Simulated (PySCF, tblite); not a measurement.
# C₅H₁₅NOSi₂: geometry, infrared bands and NMR shifts

What infrared bands and NMR shifts should C₅H₁₅NOSi₂ (`C=C(C)CCO[Si@H](N)[SiH3]`) show?

Programs: tblite 0.8.0 and PySCF 2.14.0, with density-fitted response routines of our own. Each step states its level of theory. These are calculated values for one molecule in the gas phase, unless marked as measured. Atoms are numbered from 0 throughout.

**1. Starting geometry**

24 atoms, charge 0, multiplicity 1; geometry from: force field or distance geometry start.

Bonds of the start (Å): C0–C1 1.36, C1–C2 1.49, C1–C3 1.51, C3–C4 1.53, C4–O5 1.44, O5–Si6 1.66, Si6–N7 1.69, Si6–Si8 2.32, C0–H9 1.09, C0–H10 1.08, C2–H11 1.09, C2–H12 1.09, C2–H13 1.10, C3–H14 1.09, C3–H15 1.12, C4–H16 1.09, C4–H17 1.09, Si6–H18 1.49, N7–H19 1.02, N7–H20 1.02, Si8–H21 1.49, Si8–H22 1.48, Si8–H23 1.50.

**2. Relaxing the molecule with GFN2-xTB**

Job settings and geometry (Å):

```
{"job": {"kind": "relax", "xc": "GFN2-xTB", "basis": "xTB"}, "charge": 0, "multiplicity": 1}
C      3.337600    -0.067100     0.713300
C      2.188200    -0.557200     0.187400
C      1.944200    -0.547700    -1.280400
C      1.136000    -1.199900     1.064000
C     -0.159100    -0.393300     1.185900
O     -0.950800    -0.584800     0.000600
Si    -2.360300     0.273500    -0.165700
N     -3.277000    -0.743400    -1.160400
Si    -1.991400     2.408500    -1.004400
H      3.526900    -0.090700     1.785200
H      4.089000     0.381100     0.081700
H      2.810000    -0.215600    -1.845600
H      1.672700    -1.545800    -1.628900
H      1.118100     0.135600    -1.528800
H      0.918200    -2.201900     0.686500
H      1.535300    -1.338800     2.097700
H     -0.722800    -0.749400     2.050400
H      0.073500     0.665400     1.329200
H     -3.052700     0.309000     1.151400
H     -2.717100    -0.976700    -1.976100
H     -3.411400    -1.626200    -0.673300
H     -1.115300     3.181600    -0.080400
H     -1.321700     2.350500    -2.323000
H     -3.281800     3.153000    -1.156800
```

Launch:

```bash
OMP_NUM_THREADS=1 python probes_run.py task.json out
```

The driver reads the jobs from task.json and runs them one after another.

Output:

```text
step      E/eV     max force
  0    -784.14781    1.858
  1    -784.26036    1.420
  2    -784.30273    0.534
  3    -784.32831    0.380
  4    -784.35173    0.297
  5    -784.36286    0.345
  6    -784.38073    0.316
  7    -784.39568    0.307
  8    -784.40875    0.292
  9    -784.41848    0.230
 10    -784.42820    0.210
 11    -784.43663    0.232
 12    -784.44360    0.227
 13    -784.45012    0.182
 14    -784.45616    0.167
 15    -784.46035    0.116
 16    -784.46293    0.119
 17    -784.46499    0.119
 18    -784.46734    0.106
 19    -784.47007    0.123
 20    -784.47267    0.101
 21    -784.47471    0.099
 22    -784.47629    0.088
 23    -784.47769    0.082
 24    -784.47892    0.079
 25    -784.47993    0.086
 26    -784.48094    0.083
 27    -784.48227    0.083
 28    -784.48404    0.096
 29    -784.48614    0.091
 30    -784.48835    0.111
 31    -784.49029    0.102
 32    -784.49176    0.076
 33    -784.49308    0.067
 34    -784.49429    0.065
 35    -784.49529    0.069
 36    -784.49607    0.067
 37    -784.49664    0.044
 38    -784.49709    0.049
 39    -784.49752    0.054
 40    -784.49797    0.051
 41    -784.49840    0.047
 42    -784.49881    0.052
 43    -784.49923    0.052
 44    -784.49977    0.048
 45    -784.50038    0.056
 46    -784.50100    0.052
 47    -784.50151    0.042
 48    -784.50196    0.037
 49    -784.50237    0.038
 50    -784.50275    0.037
 51    -784.50308    0.035
 52    -784.50344    0.041
 53    -784.50394    0.051
 54    -784.50467    0.066
 55    -784.50556    0.063
 56    -784.50638    0.063
 57    -784.50701    0.050
 58    -784.50760    0.053
 59    -784.50826    0.064
 60    -784.50893    0.060
 61    -784.50937    0.065
 62    -784.50983    0.041
 63    -784.51020    0.046
 64    -784.51070    0.045
 65    -784.51103    0.036
 66    -784.51132    0.039
 67    -784.51156    0.032
 68    -784.51181    0.040
 69    -784.51206    0.037
 70    -784.51226    0.028
 71    -784.51240    0.025
 72    -784.51253    0.024
 73    -784.51266    0.024
 74    -784.51280    0.028
 75    -784.51292    0.025
 76    -784.51301    0.023
 77    -784.51311    0.021
 78    -784.51323    0.025
 79    -784.51337    0.028
 80    -784.51350    0.024
 81    -784.51363    0.025
 82    -784.51379    0.026
 83    -784.51399    0.037
 84    -784.51418    0.034
 85    -784.51430    0.025
 86    -784.51439    0.022
 87    -784.51448    0.026
 88    -784.51459    0.026
 89    -784.51470    0.025
 90    -784.51481    0.022
 91    -784.51490    0.019
 92    -784.51501    0.025
 93    -784.51513    0.025
 94    -784.51527    0.033
 95    -784.51544    0.034
 96    -784.51565    0.033
 97    -784.51594    0.038
 98    -784.51631    0.042
 99    -784.51677    0.069
100    -784.51735    0.083
101    -784.51803    0.074
102    -784.51869    0.046
103    -784.51914    0.044
104    -784.51944    0.038
105    -784.51976    0.046
106    -784.52023    0.064
107    -784.52093    0.068
108    -784.52178    0.074
109    -784.52251    0.066
110    -784.52301    0.080
111    -784.52346    0.046
112    -784.52381    0.065
113    -784.52424    0.038
114    -784.52446    0.046
115    -784.52462    0.036
116    -784.52473    0.029
117    -784.52490    0.018
118    -784.52505    0.029
119    -784.52526    0.031
120    -784.52545    0.024
121    -784.52563    0.028
122    -784.52582    0.029
123    -784.52605    0.038
124    -784.52631    0.042
125    -784.52656    0.033
126    -784.52674    0.047
127    -784.52691    0.031
128    -784.52712    0.026
129    -784.52735    0.026
130    -784.52758    0.031
131    -784.52788    0.035
132    -784.52812    0.032
133    -784.52838    0.035
134    -784.52867    0.033
135    -784.52901    0.034
136    -784.52938    0.040
137    -784.52972    0.038
138    -784.53004    0.040
139    -784.53035    0.035
140    -784.53067    0.041
141    -784.53097    0.035
142    -784.53126    0.036
143    -784.53155    0.056
144    -784.53198    0.065
145    -784.53271    0.063
146    -784.53355    0.084
147    -784.53412    0.048
148    -784.53458    0.091
149    -784.53491    0.039
150    -784.53516    0.072
151    -784.53556    0.054
152    -784.53587    0.030
153    -784.53610    0.037
154    -784.53625    0.063
155    -784.53644    0.032
156    -784.53664    0.031
157    -784.53687    0.033
158    -784.53703    0.036
159    -784.53724    0.039
160    -784.53749    0.042
161    -784.53781    0.059
162    -784.53826    0.054
163    -784.53880    0.055
164    -784.53938    0.074
165    -784.53999    0.073
166    -784.54023    0.207
167    -784.54163    0.102
168    -784.54292    0.083
169    -784.54442    0.119
170    -784.54564    0.145
171    -784.54736    0.114
172    -784.54980    0.065
173    -784.55204    0.056
174    -784.55362    0.098
175    -784.55404    0.137
176    -784.55543    0.150
177    -784.55633    0.112
178    -784.55731    0.076
179    -784.55846    0.068
180    -784.55909    0.052
181    -784.55974    0.054
182    -784.56020    0.052
183    -784.56067    0.048
184    -784.56110    0.045
185    -784.56135    0.036
186    -784.56146    0.060
187    -784.56171    0.031
188    -784.56185    0.024
189    -784.56199    0.030
190    -784.56210    0.024
191    -784.56224    0.032
192    -784.56242    0.037
193    -784.56261    0.038
194    -784.56277    0.027
195    -784.56290    0.024
196    -784.56301    0.021
197    -784.56311    0.018
198    -784.56319    0.022
199    -784.56326    0.016
200    -784.56332    0.019
201    -784.56337    0.011
202    -784.56341    0.010
203    -784.56345    0.013
204    -784.56349    0.012
205    -784.56353    0.011
206    -784.56358    0.012
207    -784.56361    0.011
208    -784.56365    0.015
209    -784.56368    0.019
210    -784.56373    0.023
211    -784.56379    0.021
212    -784.56385    0.020
213    -784.56393    0.023
214    -784.56405    0.024
215    -784.56421    0.027
216    -784.56436    0.028
217    -784.56455    0.041
218    -784.56468    0.030
219    -784.56490    0.020
220    -784.56502    0.021
221    -784.56529    0.024
222    -784.56543    0.018
223    -784.56552    0.018
224    -784.56557    0.014
225    -784.56562    0.015
226    -784.56567    0.017
227    -784.56571    0.017
228    -784.56575    0.015
229    -784.56579    0.012
230    -784.56582    0.013
231    -784.56585    0.010
```

Step by step: (not every step is listed)

```csv
step,energy from step 0 (eV),largest force (eV/Å)
0,0.0000,1.8576
1,-0.1125,1.4197
2,-0.1549,0.5339
3,-0.1805,0.3797
4,-0.2039,0.2973
5,-0.2150,0.3448
6,-0.2329,0.3158
7,-0.2479,0.3069
8,-0.2609,0.2918
29,-0.3383,0.0911
50,-0.3549,0.0372
71,-0.3646,0.0255
92,-0.3672,0.0250
113,-0.3764,0.0381
134,-0.3809,0.0327
155,-0.3886,0.0318
176,-0.4076,0.1497
197,-0.4153,0.0178
218,-0.4169,0.0301
226,-0.4179,0.0173
227,-0.4179,0.0167
228,-0.4179,0.0151
229,-0.4180,0.0122
230,-0.4180,0.0132
231,-0.4180,0.0097
```

Distances of close pairs at the start and the end, largest changes first:

```csv
bond,before (Å),after (Å),change (Å)
C4–O5,1.438,1.393,-0.045
C0–C1,1.356,1.323,-0.032
Si8–H23,1.498,1.467,-0.031
Si6–N7,1.692,1.722,+0.029
C3–H15,1.117,1.091,-0.026
Si6–Si8,2.323,2.298,-0.025
O5–Si6,1.659,1.635,-0.023
Si8–H21,1.490,1.470,-0.020
```

The end geometry stands in the next job.

**3. Harmonic vibrations with GFN2-xTB**

Job settings and geometry (Å):

```
{"job": {"kind": "ir", "xc": "GFN2-xTB", "basis": "xTB"}, "charge": 0, "multiplicity": 1}
C      2.450642     0.722341     0.280712
C      1.772878    -0.392797     0.060089
C      1.502669    -0.919586    -1.314326
C      1.190928    -1.197203     1.192527
C     -0.182649    -0.650971     1.606629
O     -1.113809    -0.825682     0.585137
Si    -2.152661     0.240700    -0.091675
N     -2.870161    -0.561536    -1.435276
Si    -1.118755     2.167274    -0.799033
H      2.639594     1.084555     1.277564
H      2.844385     1.318777    -0.524120
H      1.833696    -0.219383    -2.076856
H      2.024240    -1.866790    -1.457051
H      0.437288    -1.107135    -1.434853
H      1.070573    -2.238943     0.891223
H      1.844273    -1.154809     2.065565
H     -0.540703    -1.191368     2.492700
H     -0.088004     0.410443     1.866441
H     -3.266003     0.427437     0.853499
H     -2.421482    -0.528612    -2.335099
H     -3.275030    -1.472854    -1.294084
H     -0.011463     2.582011     0.074184
H     -0.538634     2.088794    -2.147485
H     -2.043547     3.305101    -0.826888
```

Output:

```text
mode    cm-1     km/mol
  1     -10.1      0.26
  2      29.2      0.02
  3      56.4      0.07
  4      80.9      0.66
  5      94.7      1.16
  6     110.8      4.90
  7     120.9     12.90
  8     161.4      1.20
  9     170.0      0.64
 10     208.7      8.80
 11     225.9     14.02
 12     281.2     14.64
 13     339.2      5.11
 14     392.9      3.52
 15     418.6      0.39
 16     447.5     24.59
 17     454.9     34.36
 18     476.2     54.34
 19     480.3    183.10
 20     546.1      0.93
 21     643.4    219.44
 22     715.0      0.27
 23     723.4     78.44
 24     734.5    163.69
 25     798.5    572.65
 26     812.7    120.71
 27     820.1    147.68
 28     826.2      8.74
 29     842.0      5.28
 30     892.0     30.37
 31     901.0     98.82
 32     915.2     60.97
 33     954.7      1.76
 34    1003.0     28.77
 35    1025.0      1.95
 36    1049.5      1.90
 37    1076.1      8.57
 38    1126.9    207.12
 39    1184.6     44.71
 40    1240.6     22.38
 41    1268.1      5.64
 42    1326.0      7.76
 43    1348.9     15.65
 44    1395.5      6.77
 45    1421.2      4.62
 46    1461.8      2.26
 47    1474.2      3.86
 48    1481.5      0.77
 49    1486.1      4.58
 50    1534.3     49.33
 51    1729.8     21.24
 52    2147.0    247.91
 53    2196.3    425.86
 54    2203.1    295.13
 55    2230.6    341.93
 56    2884.8     64.33
 57    2909.4     52.98
 58    2983.5     39.20
 59    2992.1      5.06
 60    2995.7     55.26
 61    3027.3     14.01
 62    3044.7     27.66
 63    3102.7     19.15
 64    3127.8     42.15
 65    3476.9      1.16
 66    3513.4      4.49
```

Which atoms move in the most intense modes:

```csv
cm⁻¹,km/mol,atoms
480,183.1,"H20 39 %, H19 23 %, N7 18 %"
643,219.4,H18 78 %
798,572.6,"H22 22 %, H21 21 %, H23 19 %, H20 14 %"
1127,207.1,"O5 37 %, C4 33 %"
2147,247.9,H18 95 %
2196,425.9,"H22 75 %, H21 20 %"
2203,295.1,"H21 75 %, H22 20 %"
2231,341.9,H23 96 %
```

**4. Chemical shifts: PBE0/pcSseg-1**

The job, as its differences from that of step 3:

```diff
@@ -1,2 +1,2 @@
-{"job": {"kind": "ir", "xc": "GFN2-xTB", "basis": "xTB"}, "charge": 0, "multiplicity": 1}
+{"job": {"kind": "nmr", "xc": "PBE0", "basis": "pcSseg-1"}, "charge": 0, "multiplicity": 1}
 C      2.450642     0.722341     0.280712
```

Level: GIAO PBE0/pcSseg-1 NMR shielding, non-relativistic, gas phase.

Output:

```text
coarse grid: 20128 points
cycle   1  E = -907.6640191285  dE =  8.814e-01  |g| = 8.109e-01  |ddm| = 4.294e+00
cycle   2  E = -907.5130491612  dE =  1.510e-01  |g| = 1.203e+00  |ddm| = 1.851e+00
cycle   3  E = -907.7929420439  dE = -2.799e-01  |g| = 1.430e-01  |ddm| = 1.337e+00
cycle   4  E = -907.7966158111  dE = -3.674e-03  |g| = 5.075e-02  |ddm| = 1.624e-01
cycle   5  E = -907.7971280102  dE = -5.122e-04  |g| = 1.575e-02  |ddm| = 4.866e-02
cycle   6  E = -907.7971806815  dE = -5.267e-05  |g| = 4.602e-03  |ddm| = 1.546e-02
cycle   7  E = -907.7971855707  dE = -4.889e-06  |g| = 1.271e-03  |ddm| = 5.116e-03
final grid: 182672 points
cycle   8  E = -907.8573914285  dE = -4.818e-05  |g| = 1.187e-02  |ddm| = 3.703e-02
cycle   9  E = -907.8573631237  dE =  2.830e-05  |g| = 1.692e-02  |ddm| = 2.143e-02
cycle  10  E = -907.8574208804  dE = -5.776e-05  |g| = 1.785e-03  |ddm| = 1.306e-02
cycle  11  E = -907.8574215913  dE = -7.108e-07  |g| = 2.275e-04  |ddm| = 1.692e-03
cycle  12  E = -907.8574216000  dE = -8.777e-09  |g| = 1.188e-04  |ddm| = 2.843e-04
cycle  13  E = -907.8574216030  dE = -2.974e-09  |g| = 3.852e-05  |ddm| = 1.243e-04
cycle  14  E = -907.8574216033  dE = -3.313e-10  |g| = 1.099e-05  |ddm| = 4.309e-05
converged SCF energy = -907.8574216033

GIAO shielding tensors (ppm)
atom      isotropic    diamagn.    paramagn.     s11        s22        s33       span
  0 C       67.638     254.320    -186.682    -40.065     94.739    148.240    188.304
  1 C       30.378     262.994    -232.616    -96.122     23.447    163.809    259.931
  2 C      157.018     249.708     -92.691    141.954    145.543    183.557     41.604
  3 C      143.337     249.923    -106.586    134.725    142.482    152.803     18.078
  4 C      117.899     244.326    -126.427     93.117    114.578    146.002     52.885
  5 O      276.720     404.622    -127.902    250.693    264.525    314.940     64.247
  6 Si     369.916     881.069    -511.153    328.834    379.816    401.097     72.263
  7 N      232.162     321.155     -88.993    207.920    232.239    256.328     48.408
  8 Si     478.904     882.883    -403.979    469.177    482.179    485.356     16.179
  9 H       26.642      32.670      -6.029     22.713     25.913     31.299      8.586
 10 H       26.427      32.642      -6.216     22.834     26.325     30.121      7.287
 11 H       29.924      32.721      -2.797     27.354     27.928     34.489      7.135
 12 H       29.681      29.605       0.076     26.209     27.116     35.719      9.510
 13 H       29.448      34.600      -5.151     24.903     29.502     33.941      9.038
 14 H       29.538      32.089      -2.551     26.895     28.420     33.300      6.404
 15 H       29.627      31.589      -1.962     25.441     28.087     35.354      9.913
 16 H       27.400      29.834      -2.434     21.943     27.196     33.061     11.117
 17 H       27.962      33.251      -5.290     24.111     27.620     32.154      8.043
 18 H       26.469      29.208      -2.739     22.795     24.235     32.377      9.582
 19 H       30.629      33.650      -3.021     24.378     27.609     39.901     15.523
 20 H       30.534      30.999      -0.465     23.723     26.238     41.641     17.918
 21 H       28.155      32.242      -4.087     24.123     28.022     32.318      8.195
 22 H       28.642      31.836      -3.193     25.644     27.152     33.131      7.486
 23 H       28.646      29.558      -0.913     25.113     25.723     35.100      9.987
```

It took 82 s on 1 thread of Arm Neoverse V1, shared host; peak memory 1.1 GiB.

The references, computed at this level on geometries of the same kind, shield at (ppm): 1H TMS 31.72, 13C TMS 186.9, 29Si TMS 349.2, 15N NH3 267.7, 17O H2O 336.1. Their shielding less the atom's gives the shift. The references are single molecules in the gas phase, so shifts against H2O, NH3 or PH3 are not on the usual liquid scales. Atoms listed in one row are averaged.

```csv
atoms,environment,σ (ppm),δ (ppm),δ scaled to CDCl3
C1,fully substituted alkene carbon,30.4,156.5,150.9
C0,terminal =CH2 carbon,67.6,119.3,114.5
C4,sp3 CH2 bonded to O,117.9,69.0,65.5
C3,allylic sp3 CH2,143.3,43.6,40.6
C2,allylic methyl carbon,157.0,29.9,27.3
H10,hydrogen on a terminal =CH2 carbon,26.43,5.29,5.09
H18,"hydrogen on a silicon bonded to N, O, Si",26.47,5.25,–
H9,hydrogen on a terminal =CH2 carbon,26.64,5.08,4.89
H16,hydrogen on an sp3 CH2 bonded to O,27.40,4.32,4.18
H17,hydrogen on an sp3 CH2 bonded to O,27.96,3.76,3.65
"H21, H22, H23",hydrogen on a silicon bonded to Si,28.48,3.24,–
H14,hydrogen on an allylic sp3 CH2,29.54,2.18,2.16
H15,hydrogen on an allylic sp3 CH2,29.63,2.09,2.08
"H11, H12, H13",hydrogen on an allylic methyl carbon,29.68,2.03,2.02
"H19, H20",hydrogen on a nitrogen bonded to Si,30.58,1.14,–
O5,"oxygen bonded to C, Si",276.7,59.4,–
Si6,"silicon bonded to N, O, Si, H",369.9,-20.8,–
Si8,"silicon bonded to Si, 3 H",478.9,-129.7,–
N7,"nitrogen bonded to Si, 2 H",232.2,35.6,–
```

The scaled column applies a straight-line fit of computed shieldings to shifts measured in CDCl3 (root-mean-square error 0.16 ppm for H, 1.9 ppm for C).

Charges from the same density, by scheme (e):

```csv
atoms,Mulliken,IAO,Hirshfeld,ESP fit
C0,-0.05,-0.35,-0.12,-0.65
C1,-0.49,0.03,0.02,0.32
C2,-0.16,-0.42,-0.12,-0.49
C3,-0.13,-0.27,-0.07,-0.33
C4,0.10,-0.03,0.01,0.17
O5,-0.64,-0.66,-0.22,-0.44
Si6,0.75,0.97,0.35,0.77
N7,-0.63,-0.83,-0.32,-1.05
Si8,0.11,0.22,0.20,0.01
```

Mayer bond orders: C0–C1 1.97, C1–C2 1.05, C1–C3 1.02, C3–C4 1.03, C4–O5 0.90, O5–Si6 0.91, Si6–N7 1.07, Si6–Si8 0.91.

Orbitals, density, ELF and potential are computed afterwards from the orbital file.

Frontier orbitals at PBE0/pcSseg-1, with the share of their density that lies nearest to each atom:

```csv
orbital,energy (eV),lies on
HOMO,-7.00,C0 33 %; C1 25 %; O5 7 %
LUMO,-0.02,"Si6, Si8 about 15 % each; H18, H21, H22 about 10 % each; H19, H23 about 6 % each"
```

ELF in a plane through or near 6 of the atoms.

Ten even steps from ' ' (0.00) to '@' (1.00):
```
                                                        
                                                        
                                                        
                          ..::..    ..**@@@@**::        
                        ..%%@@@@**::**@@@@@@@@%%..      
                        --@@@@@@@@==##@@@@@@@@@@::      
          ..**##**--..  ::@@@@@@@@----@@@@@@@@##..      
        ::##@@@@@@%%::    **@@@@%%--::++**==::          
        ::##@@@@@@%%::      ::======++==::              
          ..**%%**..    ....    ..++**==::              
                      ++@@@@##    ..--##%%%%**--        
            ++%%##....##@@@@##..  ..**@@@@@@@@@@--      
          ==@@@@@@--..==++##++......++@@@@@@@@@@==      
          --@@@@%%....##@@%%**..    ..@@@@@@@@%%..      
            ..--..  --@@@@@@@@..      ::####==..        
                    --@@@@@@@@..        ..              
                      ++%%%%++                          
                                                        
                                                        
                                                        
```
The map spans 11.4 Å across and 10.2 Å up, centred on the molecule. Atoms in the plane (x, y in Å): H9 (-2.6, 1.1), H16 (-0.5, -2.4), H17 (-0.4, -0.7), H18 (2.9, -1.2), H21 (0.5, 2.0), H23 (2.8, 2.4).

On the surface of density 0.002 e/bohr³ the electrostatic potential runs from -1.13 V near N7 to 1.39 V near H19.

**5. Summary of results**

| quantity | value |
| --- | --- |
| strongest single infrared mode (GFN2-xTB) | 798 cm⁻¹, 573 km/mol |
| zero-point energy (GFN2-xTB) | 117.4 kcal/mol |
| 13C shifts against TMS (PBE0/pcSseg-1) | 156.5, 119.3, 69.0, 43.6, 29.9 ppm |
| 1H shifts against TMS (PBE0/pcSseg-1, means over atoms taken as alike) | 5.29, 5.25, 5.08, 4.32, 3.76, 3.24, 2.18, 2.09, 2.03, 1.14 ppm |
| 17O shifts against H2O (PBE0/pcSseg-1) | 59.4 ppm |
| 29Si shifts against TMS (PBE0/pcSseg-1) | -20.8, -129.7 ppm |
| 15N shifts against NH3 (PBE0/pcSseg-1) | 35.6 ppm |
| surface potential, least and greatest | -1.13 V and 1.39 V |

**Reading.** Relaxing lowered the energy by 0.418 eV in 231 steps; the bonded pair that moved most is C4–O5, from 1.438 to 1.393 Å. The lowest mode is slightly imaginary (10i cm⁻¹), a soft motion within the noise of the Hessian, so the minimum is not strictly shown. The strongest single mode, at 798 cm⁻¹, is spread over several atoms, H22, H21, H23, H20 among them. GFN2-xTB is a fitted tight-binding method: band positions and strengths are rough. Its intensities can rank the bands wrongly. C1 (fully substituted alkene carbon) lies farthest downfield among carbon, at 156.5 ppm; the olefinic region. At PBE0/pcSseg-1: The largest span, 260 ppm, is at C1, where the paramagnetic term is -233 ppm.
